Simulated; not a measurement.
# Sr: a line through a two-coordinate scan

Program: an electronic-structure code. Level of theory: DFT PBE, scalar-relativistic, plane waves, PAW. These are calculated values, not measurements.

## (1) The system as given

The structure is hexagonal, space group P6_3/mmc (No. 194). Conventional cell: a = 4.268 Å, b = 4.268 Å, c = 7.013 Å, α = 90.00°, β = 90.00°, γ = 120.00°. Sr (site symmetry -6m2) has 12 Sr at 4.27 to 4.29 Å as nearest neighbours.

Coordinates:

```
Sr
1.0
     4.26776    0.00000    0.00000
    -2.13388    3.69599    0.00000
     0.00000    0.00000    7.01332
Sr
2
Direct
  0.33333 0.66667 0.25000
  0.66667 0.33333 0.75000
```

This cell was relaxed beforehand with the same method: volume 55.31 Å³/atom, gap on the mesh none (metal).

## (2) What is varied

The energy is mapped over volume and the cell's shape.

First coordinate, volume per atom: 5 values from 48.67 to 61.95 Å³. Second coordinate, c/a of the conventional cell: 5 values from 1.370 to 1.971.

Nothing else is relaxed (symmetry fixes all fractional coordinates). Energies count from the relaxed crystal. Points are written as (first, second).

## (3) Grid point (48.67 Å³, 1.500)

The input, input.yaml:

```yaml
crystal:
  lattice:
    - [4.215664975, 0.0, 0.0]
    - [-2.1078324875, 3.6508729622, 0.0]
    - [0.0, 0.0, 6.3251837284]
  atoms:
    - { symbol: Sr, position: [0.3333333333, 0.6666666667, 0.25] }
    - { symbol: Sr, position: [0.6666666667, 0.3333333333, 0.75] }
basis:
  ecutwfc: 420
kpoints:
  mp_grid: { grid: [15, 15, 8] }
hamiltonian:
  xc: pbe
scf:
  occupations: { method: gaussian, width: 0.15 }
output:
  forces: true
  stress: true
  eigenvalues: true
```

Launch:

```
$ dft run input.yaml --threads 1 --pin off --max-ram 2048MiB --backend cpu --events-out ev --progress --plain --runs-dir out
```

**Question.** How long does this run take on 1 thread of Arm Neoverse V1, shared host, and how much memory does it need?

About 9 s, with a peak of 0.42 GiB.
